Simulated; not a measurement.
# A single-point run on YRh2

One self-consistent run on YRh2 (a borrowed structure type, volume estimated), nothing relaxed, to see its forces and stress, its levels, and how its atoms share the electrons.

Computed, not measured: unnamed code, DFT, PBEsol, no spin polarisation, plane waves, PAW.

## 1. The cell

It takes space group Fd-3m (No. 227, cubic). Conventional cell: a = 7.533 Å, b = 7.533 Å, c = 7.533 Å, α = 90.00°, β = 90.00°, γ = 90.00°. Rh (site symmetry -3m) is surrounded by 6 Rh at 2.66 Å. Y (site symmetry -43m) is surrounded by 12 Rh at 3.12 Å and 4 Y at 3.26 Å.

Its coordinates follow in the input file.

It is a restart: the density comes from an earlier run on this cell.

## 2. Self-consistent run

Input file input.yaml:

```yaml
crystal:
  lattice:
    - [0.0, 3.766479, 3.766479]
    - [3.766479, 0.0, 3.766479]
    - [3.766479, 3.766479, 0.0]
  atoms:
    - { symbol: Rh, position: [0.625, 0.625, 0.625] }
    - { symbol: Rh, position: [0.125, 0.625, 0.625] }
    - { symbol: Rh, position: [0.625, 0.625, 0.125] }
    - { symbol: Rh, position: [0.625, 0.125, 0.625] }
    - { symbol: "Y", position: [0.0, 0.0, 0.0] }
    - { symbol: "Y", position: [0.25, 0.25, 0.25] }
  symmetry: { tolerance: 0.0003 }
kpoints:
  mp_grid: { grid: [8, 8, 8], shift: [0, 0, 0] }
  band_path:
    path:
      - [0.0, 0.0, 0.0]
      - [0.5, 0.0, 0.5]
      - [0.625, 0.25, 0.625]
      - [0.375, 0.375, 0.75]
      - [0.0, 0.0, 0.0]
      - [0.5, 0.5, 0.5]
      - [0.5, 0.25, 0.75]
      - [0.5, 0.0, 0.5]
    npoints: 10
magnetization:
  spin_polarized: false
scf:
  occupations: { method: fermi_dirac }
  lower_state_search: "off"
  max_iter: 200
hamiltonian:
  pseudopotentials: { kind: paw }
  xc: pbesol
basis:
  ecutwfc: 420
  fft_grid_basis: typed
output:
  forces: true
  stress: true
  eigenvalues: true
  bader: true
  populations: true
  elf: true
  write_potential: true
  volumetric_format: npy
  dos:
    e_range: [-12, 8]
    de: 0.05
    projected: { site_lists: { Rh: [Rh], "Y": ["Y"] } }
  write_density: true
checkpoint:
  read: saved_state
```

Run with:

```console
$ dft run input.yaml --threads 1 --pin off --max-ram 2560MiB --backend cpu --events-out ev --progress --plain --runs-dir out
```

Q: Predict the outcome of this session. Wanted: largest force; pressure; character; Bader charges.

As calculated:

| quantity | value |
| --- | --- |
| largest force | 0.000 eV/Å |
| pressure | -5.6 GPa |
| formation energy (elements from separate runs) | -0.72 eV/atom |
| character | metal |
| density of states, mean within 0.25 eV of the Fermi level | 3.5 per eV per cell |
| Bader charges | Rh -0.78, Y +1.55 e |

What this shows: Bands cross the Fermi level: a metal; within 0.25 eV of the Fermi level the density of states averages 3.5 per eV per cell, mostly Rh d (69 %) and Y d (22 %). Y loses most charge (+1.55 e on average) and Rh gains most (-0.78 e). At -5.6 GPa the cell is stretched and would shrink. Against the elements' reference phases (Rh fcc, Y hcp; separate runs with the same functional) the formation energy is -0.72 eV per atom, so it is bound against them, though other compounds may compete.

Time and hardware: the run behind this (6 atoms in its input) took 35 s of wall time on one thread (processor not recorded). The program was a development build.
